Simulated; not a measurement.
# CsAcS2 (NaFeO2 type): from the first guess to the electronic structure, part 3 of 4

Aim: bring CsAcS2 (NaFeO2 type) to zero pressure, then compute its bands, density of states and charges. The start comes from a prototype table, not from a measured structure.

DFT PBEsol, scalar-relativistic, plane waves, PAW. Earlier steps stand in the parts before.

### Step 6. Volume 33.760 Å³/atom, shape and atoms relaxed (PBEsol, 6×6×6 mesh)

Contents of input.yaml:

```yaml
crystal:
  lattice:
    - [2.2081453773, 1.274873328, 7.9950189893]
    - [-2.2081453773, 1.274873328, 7.9950189893]
    - [0.0, -2.549746656, 7.9950189893]
  atoms:
    - { symbol: Cs, position: [0.5, 0.5, 0.5] }
    - { symbol: Ac, position: [0.0, 0.0, 0.0] }
    - { symbol: S, position: [0.2699256193, 0.2699256193, 0.2699256193] }
    - { symbol: S, position: [0.7300743807, 0.7300743807, 0.7300743807] }
basis:
  ecutwfc: 600
  ecutrho_ratio: 5
kpoints:
  mp_grid: { grid: [6, 6, 6] }
hamiltonian:
  xc: pbesol
scf:
  occupations: { method: gaussian, width: 0.05 }
output:
  forces: true
  stress: true
  eigenvalues: true
relax:
  f_tol: 0.04
  max_steps: 40
  cell: { stress_tol: 0.4, fix: [volume] }
```

The program printed, cut to the lines that bear on the results:

```text
Warning: RAYON_NUM_THREADS=4 ignored (pool sized by the plan → 4); use --threads N
[...]
Pseudopotentials: kind: paw
Pseudopotential: Cs, paw, valence charge 9, recommended cutoff 420 eV (normal), Cs.paw
Pseudopotential: Ac, paw, valence charge 21, recommended cutoff 590 eV (normal), Ac.paw
Pseudopotential: S, paw, valence charge 6, recommended cutoff 420 eV (normal), S.paw
Functional definition: PBEsol
[...]
Crystal: 4 atoms, lattice volume = 135.041 Å³
[...]
  cell:  # Å, volume = 135.0409 Å³
    - [2.2120021699396233, 1.2771000482626773, 7.967163457256893]
    - [-2.2120021699396233, 1.2771000482626773, 7.967163457256893]
    - [-1.0317622920558082e-18, -2.5542000965253546, 7.967163457256893]
  atoms:
    - { symbol: Cs, position: [0.5, 0.5, 0.5] }
    - { symbol: Ac, position: [9.212461391732714e-35, -1.6899567879163776e-35, -5.916563082005676e-35] }
    - { symbol: S, position: [0.26864990452935267, 0.26864990452935267, 0.26864990452935267] }
    - { symbol: S, position: [0.7313500954706472, 0.7313500954706472, 0.7313500954706472] }
```

It took 20 s on 4 threads of an x86-64 CPU, shared host; peak memory 0.9 GiB.

Relaxation path:

| step | energy from step 1 (meV/atom) | largest force component (eV/Å) | pressure (GPa) | volume (Å³/atom) |
| --- | --- | --- | --- | --- |
| 1 | 0.0 | 0.193 | 0.40 | 33.760 |
| 2 | -0.9 | 0.126 | -0.16 | 33.760 |
| 3 | -1.6 | 0.000 | 0.05 | 33.760 |
| 4 | -1.6 | 0.000 | 0.04 | 33.760 |

Step 1 is the start. Step 4 repeats the geometry before it on a plane-wave basis chosen anew for the final cell, which leaves the energy as it was. The run keeps the 12 symmetry operations that it found, so it can't reach a distortion that breaks them.

In short: volume 33.760 Å³/atom, pressure 0.04 GPa, mesh gap 2.55 eV.

### Step 7. The same volume again, shape and atoms relaxed

Contents of input.yaml:

```yaml
crystal:
  lattice:
    - [2.2120021699, 1.2771000483, 7.9671634573]
    - [-2.2120021699, 1.2771000483, 7.9671634573]
    - [0.0, -2.5542000965, 7.9671634573]
  atoms:
    - { symbol: Cs, position: [0.5, 0.5, 0.5] }
    - { symbol: Ac, position: [0.0, 0.0, 0.0] }
    - { symbol: S, position: [0.2686499045, 0.2686499045, 0.2686499045] }
    - { symbol: S, position: [0.7313500955, 0.7313500955, 0.7313500955] }
basis:
  ecutwfc: 600
  ecutrho_ratio: 5
kpoints:
  mp_grid: { grid: [6, 6, 6] }
hamiltonian:
  xc: pbesol
scf:
  occupations: { method: gaussian, width: 0.05 }
output:
  forces: true
  stress: true
  eigenvalues: true
relax:
  f_tol: 0.01
  max_steps: 40
  cell: { stress_tol: 0.1, fix: [volume] }
```

The program printed, cut to the lines that bear on the results:

```text
Warning: RAYON_NUM_THREADS=4 ignored (pool sized by the plan → 4); use --threads N
[...]
Pseudopotentials: kind: paw
Pseudopotential: Cs, paw, valence charge 9, recommended cutoff 420 eV (normal), Cs.paw
Pseudopotential: Ac, paw, valence charge 21, recommended cutoff 590 eV (normal), Ac.paw
Pseudopotential: S, paw, valence charge 6, recommended cutoff 420 eV (normal), S.paw
Functional definition: PBEsol
[...]
Crystal: 4 atoms, lattice volume = 135.041 Å³
[...]
  cell:  # Å, volume = 135.0409 Å³
    - [2.212002169923266, 1.2771000482699002, 7.967163457297328]
    - [-2.212002169923266, 1.2771000482699002, 7.967163457297328]
    - [0.0, -2.5542000964898013, 7.967163457305343]
  atoms:
    - { symbol: Cs, position: [0.5000000000000001, 0.5000000000000001, 0.5] }
    - { symbol: Ac, position: [0.0, 0.0, 0.0] }
    - { symbol: S, position: [0.26864990450000004, 0.26864990450000004, 0.2686499045] }
    - { symbol: S, position: [0.7313500955000002, 0.7313500955000002, 0.7313500955] }
```

It took 10 s on 4 threads of an x86-64 CPU, shared host; peak memory 0.89 GiB.

How the relaxation went:

| step | energy from step 1 (meV/atom) | largest force component (eV/Å) | pressure (GPa) | volume (Å³/atom) |
| --- | --- | --- | --- | --- |
| 1 | 0.0 | 0.000 | 0.04 | 33.760 |
| 2 | 0.0 | 0.000 | 0.04 | 33.760 |

Step 1 is the start. Step 2 repeats the geometry before it on a plane-wave basis chosen anew for the final cell, which leaves the energy as it was.

Read off: volume 33.760 Å³/atom, pressure 0.04 GPa, mesh gap 2.55 eV.

### Step 8. Next volume: 33.895 Å³/atom, shape and atoms relaxed

input.yaml, as its differences from that of step 7:

```diff
@@ -2,5 +2,5 @@
   lattice:
-    - [2.2120021699, 1.2771000483, 7.9671634573]
-    - [-2.2120021699, 1.2771000483, 7.9671634573]
-    - [0.0, -2.5542000965, 7.9671634573]
+    - [2.2149475824, 1.278800583, 7.9777722095]
+    - [-2.2149475824, 1.278800583, 7.9777722095]
+    - [0.0, -2.5576011659, 7.9777722095]
   atoms:
```

The program printed, cut to the lines that bear on the results:

```text
Warning: RAYON_NUM_THREADS=4 ignored (pool sized by the plan → 4); use --threads N
[...]
Pseudopotentials: kind: paw
Pseudopotential: Cs, paw, valence charge 9, recommended cutoff 420 eV (normal), Cs.paw
Pseudopotential: Ac, paw, valence charge 21, recommended cutoff 590 eV (normal), Ac.paw
Pseudopotential: S, paw, valence charge 6, recommended cutoff 420 eV (normal), S.paw
Functional definition: PBEsol
[...]
Crystal: 4 atoms, lattice volume = 135.581 Å³
[...]
    - [2.2151352914833464, 1.2789089568460137, 7.976420204788239]
    - [-2.2151352914833464, 1.2789089568460137, 7.976420204788239]
    - [-5.000818321646928e-34, -2.5578179136420363, 7.976420204796255]
  atoms:
    - { symbol: Cs, position: [0.49999999999999994, 0.49999999999999994, 0.5] }
    - { symbol: Ac, position: [-5.140863796585334e-32, -5.141724254046836e-32, 1.0280601431038766e-31] }
    - { symbol: S, position: [0.26877375666626957, 0.26877375666626957, 0.2687737566662696] }
    - { symbol: S, position: [0.7312262433337303, 0.7312262433337303, 0.7312262433337303] }
```

Run time: 20 s. Hardware: 4 threads of an x86-64 CPU, shared host; peak memory 0.89 GiB.

Step by step:

| step | energy from step 1 (meV/atom) | largest force component (eV/Å) | pressure (GPa) | volume (Å³/atom) |
| --- | --- | --- | --- | --- |
| 1 | 0.0 | 0.018 | -0.13 | 33.895 |
| 2 | 0.0 | 0.013 | -0.08 | 33.895 |
| 3 | 0.0 | 0.000 | -0.10 | 33.895 |
| 4 | 0.0 | 0.000 | -0.10 | 33.895 |

Step 1 is the start. Step 4 repeats the geometry before it on a plane-wave basis chosen anew for the final cell, which leaves the energy as it was. The run keeps the 12 symmetry operations that it found, so it can't reach a distortion that breaks them.

This gives: volume 33.895 Å³/atom, pressure -0.10 GPa, gap on the mesh 2.56 eV.

### Step 9. Next volume: 33.801 Å³/atom, shape and atoms relaxed

Contents of input.yaml:

```yaml
crystal:
  lattice:
    - [2.2130703044, 1.277716736, 7.9689844491]
    - [-2.2130703044, 1.277716736, 7.9689844491]
    - [0.0, -2.5554334719, 7.9689844491]
  atoms:
    - { symbol: Cs, position: [0.5, 0.5, 0.5] }
    - { symbol: Ac, position: [0.0, 0.0, 0.0] }
    - { symbol: S, position: [0.2687737567, 0.2687737567, 0.2687737567] }
    - { symbol: S, position: [0.7312262433, 0.7312262433, 0.7312262433] }
basis:
  ecutwfc: 600
  ecutrho_ratio: 5
kpoints:
  mp_grid: { grid: [6, 6, 6] }
hamiltonian:
  xc: pbesol
scf:
  occupations: { method: gaussian, width: 0.05 }
output:
  forces: true
  stress: true
  eigenvalues: true
relax:
  f_tol: 0.01
  max_steps: 40
  cell: { stress_tol: 0.1, fix: [volume] }
```

The program printed:

```text
Warning: RAYON_NUM_THREADS=4 ignored (pool sized by the plan → 4); use --threads N
basis.fft_grid_basis auto: the FFT boxes are laid along the combinations [[1, 0, -1], [0, 1, -1], [0, 0, 1]] of the cell's own vectors, 4.426, 4.426 and 8.369 Å long. The dense box has 40×40×75 points. Along the cell's own vectors, as sized, it would have 75×75×75, 3.52 times as many. Of the 12 symmetry operations that the crystal satisfies within crystal.symmetry.tolerance (time reversal apart; of a slab, those that keep its plane) the dense box along the cell's own vectors carries 12, and the one as laid loses 8 of those. basis.fft_grid_basis: typed keeps the cell's own vectors: state it where this run's energies or levels are differenced outside the engine with another run's, or held beside a run that keeps those vectors.
Engine: dft, x86_64-unknown-linux-gnu
Pseudopotentials: kind: paw
Pseudopotential: Cs, paw, valence charge 9, recommended cutoff 420 eV (normal), Cs.paw
Pseudopotential: Ac, paw, valence charge 21, recommended cutoff 590 eV (normal), Ac.paw
Pseudopotential: S, paw, valence charge 6, recommended cutoff 420 eV (normal), S.paw
Functional definition: PBEsol
  exchange = pbesol_x
  correlation = pbesol_c
Crystal: 4 atoms, lattice volume = 135.202 Å³
Basis set: ecut = 600 eV, 4501 PW (Γ), FFT grids on a1−a3, a2−a3, a3, exchange–correlation on 80×80×150 points (8 copies of the dense FFT grid, shifted against one another)
Bands: 26, of which v1, the nominal top of the filled ones, is band 21 counted from 1 (20 counted from 0)
Symmetry: 12 space group operations
Space group: R-3m (ITA 166), of the structure as read, at distance tolerance 5.1e-5 Å
k-points: 32 of 216
Non-local potential: Cs, projectors of the file, l = 0: 3, l = 1: 2, l = 2: 2, l = 3: 2
Non-local potential: Ac, projectors of the file, l = 0: 3, l = 1: 3, l = 2: 3, l = 3: 3
Non-local potential: S, projectors of the file, l = 0: 2, l = 1: 2, l = 2: 2
PAW form: soft (Blöchl's): semilocal exchange-correlation on the pseudo side does not see the compensation charge
PAW frozen core: Cs, regenerated for the run's functional, and the local potential with it (the file was generated under x = pbe(κ = 0.804, μ = 0.2195149727645171), c = pbe(β = 0.06672455060314922))
PAW frozen core: Ac, regenerated for the run's functional, and the local potential with it (the file was generated under x = pbe(κ = 0.804, μ = 0.2195149727645171), c = pbe(β = 0.06672455060314922))
PAW frozen core: S, regenerated for the run's functional, and the local potential with it (the file was generated under x = pbe(κ = 0.804, μ = 0.2195149727645171), c = pbe(β = 0.06672455060314922))
PAW one-centre angular grid: Cs, 194 points (default); XC on 64 Gauss nodes
PAW one-centre angular grid: Ac, 590 points (default); XC on 64 Gauss nodes
PAW one-centre angular grid: S, 110 points (default); XC on 64 Gauss nodes
Initial density: superposition of atomic densities (chi_scale 0.1, normalization cell, long waves kept (reshape's long-wave potential 0.06 eV rms))
Initial wavefunctions: pseudopotential atomic-orbital guess
Functional: x = pbesol(κ = 0.804, μ = 0.12345679012345678), c = pbesol(β = 0.046)
SCF iter   1: F=—  HF=-23221.823669 eV  |F-HF|=—  |Δ(HF+E_count)|=         —  Δρ=2.31e-2  dr2=1.08e0  ethr=3.10e-3  ⟨swp⟩=13.6  Hψ=5729  notcnv=0
preconditioner: auto → Resta (q_TF=auto, 2.245 Å⁻¹)  ε∞=3.5  [insulator: Δε(μ)=2.341 eV  Ē_g=10.782 eV  σ=0.050 eV  W_gap=1.00  n_scr=28 (ndim 8)  ℏωp=16.9 eV  f_vac=0.000  D(μ)=0.00/eV (n_scr^D=0)  ε∞_Penn≈3.5]
SCF iter   2: F=—  HF=-23221.557222 eV  |F-HF|=—  |Δ(HF+E_count)|=   2.66e-1  Δρ=1.15e-2  dr2=2.63e-1  ethr=2.57e-3  ⟨swp⟩=4.0  Hψ=1649  notcnv=0  defer=32
SCF iter   3: F=—  HF=-23221.513721 eV  |F-HF|=—  |Δ(HF+E_count)|=   4.35e-2  Δρ=3.37e-3  dr2=2.05e-2  ethr=6.26e-4  ⟨swp⟩=3.4  Hψ=1648  notcnv=0  defer=32
SCF iter   4: F=—  HF=-23221.521200 eV  |F-HF|=—  |Δ(HF+E_count)|=   7.48e-3  Δρ=8.44e-4  dr2=1.46e-3  ethr=4.89e-5  ⟨swp⟩=2.6  Hψ=1533  notcnv=0  defer=32
SCF iter   5: F=—  HF=-23221.522856 eV  |F-HF|=—  |Δ(HF+E_count)|=   1.66e-3  Δρ=1.91e-4  dr2=5.75e-5  ethr=3.48e-6  ⟨swp⟩=2.0  Hψ=1343  notcnv=0  defer=32
SCF iter   6: F=—  HF=-23221.523091 eV  |F-HF|=—  |Δ(HF+E_count)|=   2.35e-4  Δρ=4.18e-5  dr2=3.89e-6  ethr=1.37e-7  ⟨swp⟩=2.0  Hψ=1314  notcnv=0  defer=32
SCF iter   7: F=—  HF=-23221.523100 eV  |F-HF|=—  |Δ(HF+E_count)|=   8.27e-6  Δρ=8.99e-6  dr2=1.76e-7  ethr=9.27e-9  ⟨swp⟩=2.0  Hψ=1216  notcnv=0  defer=32
SCF iter   8: F=-23221.523100 eV  HF=-23221.523100 eV  |F-HF|=9.95e-9  |Δ(HF+E_count)|=   2.78e-7  Δρ=2.24e-6  dr2=1.08e-8  ethr=2.38e-10  ⟨swp⟩=15.6  Hψ=5150  notcnv=0
SCF 1 converged in 8 iterations: F = -23221.523100 eV  dr2 = 1.08e-8
relax step   1: F+E_penalty+E_count = -23221.52309996 eV  Δ(F+E_penalty+E_count) = +0.000e0 eV  max|allowed force component| = 1.248e-2 eV/Å  Δτ_max = 0.0000 Å  P = +0.021 GPa  Ω = 135.202 Å³  fix = [volume]  reactions: volume +0.021 GPa  (8 SCF iters, dr2 threshold 1.00e-7 eV, accepted)
Initial density: handed on by an earlier stage of this run
Initial wavefunctions: those handed on with the density
iter 1 solved again at ethr=3.79e-8 eV; its pass at ethr=3.10e-3 eV (dr2=1.59e-5 eV) is discarded
SCF iter   1: F=—  HF=-23221.523009 eV  |F-HF|=—  |Δ(HF+E_count)|=         —  Δρ=7.36e-5  dr2=1.66e-5  ethr=3.79e-8  ⟨swp⟩=3.0  Hψ=4846  notcnv=0
preconditioner: auto → Resta (q_TF=auto, 2.245 Å⁻¹)  ε∞=3.4  [insulator: Δε(μ)=2.550 eV  Ē_g=10.839 eV  σ=0.050 eV  W_gap=1.00  n_scr=28 (ndim 8)  ℏωp=16.9 eV  f_vac=0.037  D(μ)=0.00/eV (n_scr^D=0)  ε∞_Penn≈3.4]
SCF iter   2: F=—  HF=-23221.523009 eV  |F-HF|=—  |Δ(HF+E_count)|=   3.20e-7  Δρ=3.94e-5  dr2=3.71e-6  ethr=3.79e-8  ⟨swp⟩=2.0  Hψ=975  notcnv=0
SCF iter   3: F=—  HF=-23221.523114 eV  |F-HF|=—  |Δ(HF+E_count)|=   1.05e-4  Δρ=7.47e-6  dr2=1.16e-7  ethr=8.84e-9  ⟨swp⟩=2.0  Hψ=1022  notcnv=0
SCF iter   4: F=-23221.523114 eV  HF=-23221.523114 eV  |F-HF|=1.04e-9  |Δ(HF+E_count)|=   1.12e-8  Δρ=2.43e-6  dr2=7.97e-9  ethr=2.32e-11  ⟨swp⟩=6.0  Hψ=4897  notcnv=0
SCF 2 converged in 4 iterations: F = -23221.523114 eV  dr2 = 7.97e-9
relax step   2: F+E_penalty+E_count = -23221.52311372 eV  Δ(F+E_penalty+E_count) = -1.376e-5 eV  max|allowed force component| = 8.324e-3 eV/Å  Δτ_max = 0.0034 Å  P = -0.015 GPa  Ω = 135.202 Å³  energy of the carried Pulay correction = +1.061e-18 eV  fix = [volume]  reactions: volume -0.015 GPa  (4 SCF iters, dr2 threshold 9.74e-9 eV, accepted)
Initial wavefunctions: pseudopotential atomic-orbital guess (no wavefunctions were taken with the density)
iter 1 solved again at ethr=8.69e-8 eV; its pass at ethr=3.10e-3 eV (dr2=3.65e-5 eV) is discarded
SCF iter   1: F=—  HF=-23221.523001 eV  |F-HF|=—  |Δ(HF+E_count)|=         —  Δρ=2.42e-6  dr2=7.43e-9  ethr=8.69e-8  ⟨swp⟩=5.2  Hψ=8301  notcnv=0
eigensolver tolerance schedule: the retry pair's looser diagonalisation over-reported the residual by 4913.55 of it (diagonalisation noise at 0.16 of the residual, at the tolerance the schedule requests for it); recorded, not acted on — ethr = c·dr2/N_el stays at c = 1.0e-1
preconditioner: auto → Resta (q_TF=auto, 2.245 Å⁻¹)  ε∞=3.4  [insulator: Δε(μ)=2.550 eV  Ē_g=10.838 eV  σ=0.050 eV  W_gap=1.00  n_scr=28 (ndim 8)  ℏωp=16.9 eV  f_vac=0.037  D(μ)=0.00/eV (n_scr^D=0)  ε∞_Penn≈3.4]
SCF iter   2: F=—  HF=-23221.523114 eV  |F-HF|=—  |Δ(HF+E_count)|=   1.13e-4  Δρ=1.48e-6  dr2=3.19e-9  ethr=1.77e-11  ⟨swp⟩=3.5  Hψ=2028  notcnv=0
SCF iter   3: F=—  HF=-23221.523114 eV  |F-HF|=—  |Δ(HF+E_count)|=   1.31e-9  Δρ=4.52e-7  dr2=5.44e-10  ethr=7.61e-12  ⟨swp⟩=2.0  Hψ=1176  notcnv=0
SCF iter   4: F=-23221.523114 eV  HF=-23221.523114 eV  |F-HF|=4.37e-11  |Δ(HF+E_count)|=  1.02e-10  Δρ=2.00e-7  dr2=1.04e-10  ethr=1.00e-12  ⟨swp⟩=8.4  Hψ=4124  notcnv=0
SCF 3 converged in 4 iterations: F = -23221.523114 eV  dr2 = 1.04e-10
relax step   3: F+E_penalty+E_count = -23221.52311363 eV  Δ(F+E_penalty+E_count) = +8.971e-8 eV  max|allowed force component| = 8.322e-3 eV/Å  Δτ_max = 0.0000 Å  P = -0.014 GPa  Ω = 135.202 Å³  fix = [volume]  reactions: volume -0.014 GPa  stress off target by 5.91e-3 GPa on what of the cell is left free  SCF on the basis re-selected at this cell (its energy is not comparable with the rows above)  (4 SCF iters)
basis re-selected at this cell: Δ(F+E_penalty+E_count) = +8.971e-8 eV, ΔP = +0.000 GPa vs the last step (what re-selecting the basis moved, of the pressure what is left beyond the Pulay correction that the steps carried, after the strain that the cell walked since its last selection, with what the two solves' SCF thresholds leave and, on support functions, any second-order correction that the steps lacked; it is no measure of the basis error at this ecutwfc). This SCF's stress stands 5.91e-3 GPa from its target on what of the cell is left free (relax.cell.stress_tol is 1.00e-1 GPa) and its largest allowed force component is 8.32e-3 eV/Å (relax.f_tol is 1.00e-2 eV/Å): within both
SCF converged after 4 iterations
Free energy (F): -23221.523114 eV
Harris-Foulkes:  -23221.523114 eV  (|F-HF|=4.37e-11)
Internal energy: -23221.523114 eV  (E = F + TS)
E sigma→0 (E₀):  -23221.523114 eV
Fermi energy:    7.503374 eV
--- Per-component energies (eV) ---
  E_band       = -738.220740
  E_kinetic    = 755.519899
  E_local      = -4877.537738  (includes V_loc(G=0)·N_el)
  E_nonlocal   = 722.501284
  E_hartree    = 1828.983605
  E_xc         = -981.006133
  E_vxc        = -527.648377  (∫ρ·V_xc dr)
  E_paw        = -17630.931082  (= ΣΔE_a)
  E_vpaw       = -469.024210  (= ΣTr[D̂ρ^β])
  E_aug_tail   = 0.000664  (compensation charges beyond the density's cutoff)
  E_ewald      = -3039.559479
  E_core_change = 0.505868  (= ΣΔE_core)
  E_smearing   = -0.000000  (= −TS)
  E_closure    = 0.000000  (closes the sum)
  Σ components = -23221.523114   (vs F -23221.523114, Δ=0.00e0)
--- Forces (eV/Å), atoms counted from 1 ---
  atom   1  Cs    -0.00000000     0.00000000    -0.00000000
  atom   2  Ac     0.00000000    -0.00000000    -0.00000000
  atom   3  S      0.00000000     0.00000000     0.00832163
  atom   4  S      0.00000000    -0.00000000    -0.00832163
  max |Σ_I F_I| component: 1.73e-18 eV/Å
--- Stress (GPa, compression-positive) ---
       -0.011534       0.000000      -0.000000
        0.000000      -0.011534      -0.000000
       -0.000000      -0.000000      -0.020393
  P = ⅓ Tr σ = -0.0145 GPa (-0.145 kbar)
--- Band table (eV; the first three rows and the last of 32) ---
  k-point 0: bands = ["-65.9904", "-65.9804", "-65.9804", "-65.9607", "-65.9607", "-26.9065", "-14.0998", "-7.2245", "-6.5207", "-6.5207", "-4.2378", "-3.3277", "-0.6885", "-0.6557", "-0.6557", "4.2346", "4.9200", "4.9200", "6.1352", "6.2285", "6.2285", "9.6497", "10.2458", "10.3293", "10.3293", "11.5868"]
  k-point 1: bands = ["-65.9904", "-65.9804", "-65.9804", "-65.9607", "-65.9607", "-26.9015", "-14.0825", "-7.1402", "-6.8150", "-6.5556", "-3.9316", "-3.4551", "-0.8327", "-0.7360", "-0.7021", "4.4975", "5.0366", "5.0468", "5.6532", "6.1140", "6.1184", "9.8860", "10.3442", "10.7486", "10.7803", "11.3295"]
  k-point 2: bands = ["-65.9904", "-65.9804", "-65.9804", "-65.9607", "-65.9607", "-26.8916", "-14.0476", "-7.2886", "-6.9111", "-6.6239", "-3.9248", "-3.2928", "-1.1327", "-0.8042", "-0.7921", "4.5169", "5.0251", "5.2271", "5.6067", "6.0002", "6.1132", "9.5304", "10.4370", "11.1144", "11.5811", "11.7703"]
  k-point 31: bands = ["-65.9904", "-65.9804", "-65.9804", "-65.9607", "-65.9607", "-26.9065", "-14.1001", "-7.2096", "-6.5207", "-6.5207", "-4.3626", "-3.1738", "-0.7543", "-0.6561", "-0.6561", "4.6250", "4.9767", "4.9767", "5.5046", "6.1186", "6.1186", "10.1273", "10.3578", "10.4979", "10.4979", "11.5432"]
--- Relaxed structure (2 steps of the walk, 2 accepted, 1 SCFs on fresh bases) ---
  F+E_penalty+E_count = -23221.52311363 eV   max|allowed force component| = 8.322e-3 eV/Å   (the final SCF, on the basis selected at the relaxed cell)
  cell:  # Å, volume = 135.2023 Å³
    - [2.2130271865602342, 1.2776918419011793, 7.969294981788213]
    - [-2.2130271865602342, 1.2776918419011793, 7.969294981788213]
    - [8.748787567001422e-34, -2.5553836837523574, 7.96929498179623]
  atoms:
    - { symbol: Cs, position: [0.5, 0.5, 0.4999999999999999] }
    - { symbol: Ac, position: [-4.5350913465553814e-21, -4.535091346555373e-21, -4.5350913466441104e-21] }
    - { symbol: S, position: [0.2686315372491176, 0.2686315372491176, 0.2686315372491175] }
    - { symbol: S, position: [0.7313684627508825, 0.7313684627508825, 0.7313684627508823] }
```

Wall time 16 s (4 threads of an x86-64 CPU, shared host); peak memory 0.89 GiB.

The steps of the relaxation:

| step | energy from step 1 (meV/atom) | largest force component (eV/Å) | pressure (GPa) | volume (Å³/atom) |
| --- | --- | --- | --- | --- |
| 1 | 0.0 | 0.012 | 0.02 | 33.801 |
| 2 | 0.0 | 0.008 | -0.01 | 33.801 |
| 3 | 0.0 | 0.008 | -0.01 | 33.801 |

Step 1 is the start. Step 3 repeats the geometry before it on a plane-wave basis chosen anew for the final cell, which leaves the energy as it was.

Read off: volume 33.801 Å³/atom, pressure -0.01 GPa, mesh gap 2.55 eV.

### Step 10. Pressure against volume so far

| step | level | mesh | relaxed | volume (Å³/atom) | pressure (GPa) |
| --- | --- | --- | --- | --- | --- |
| 2 | PBEsol | 6×6×6 | nothing | 37.852 | -4.32 |
| 3 | PBEsol | 6×6×6 | shape, atoms | 37.852 | -3.21 |
| 4 | PBEsol | 6×6×6 | shape, atoms | 37.042 | -2.71 |
| 5 | PBEsol | 6×6×6 | shape, atoms | 35.190 | -1.35 |
| 6 | PBEsol | 6×6×6 | shape, atoms | 33.760 | 0.04 |
| 7 | PBEsol | 6×6×6 | shape, atoms | 33.760 | 0.04 |
| 8 | PBEsol | 6×6×6 | shape, atoms | 33.895 | -0.10 |
| 9 | PBEsol | 6×6×6 | shape, atoms | 33.801 | -0.01 |

How the cell compares, before and after:

| cell as typed | before | after | change |
| --- | --- | --- | --- |
| a (Å) | 8.731 | 8.369 | -4.1 % |
| b (Å) | 8.731 | 8.369 | -4.1 % |
| c (Å) | 8.731 | 8.369 | -4.1 % |
| α (°) | 30.44 | 30.67 | +0.23° |
| β (°) | 30.44 | 30.67 | +0.23° |
| γ (°) | 30.44 | 30.67 | +0.23° |
| volume (Å³/atom) | 37.852 | 33.801 | -10.7 % |
| shortest distance (Å) | 3.126 | 2.987 | -4.4 % |
| space group | R-3m | R-3m | same |

(Part 3 of 4 ends here.)
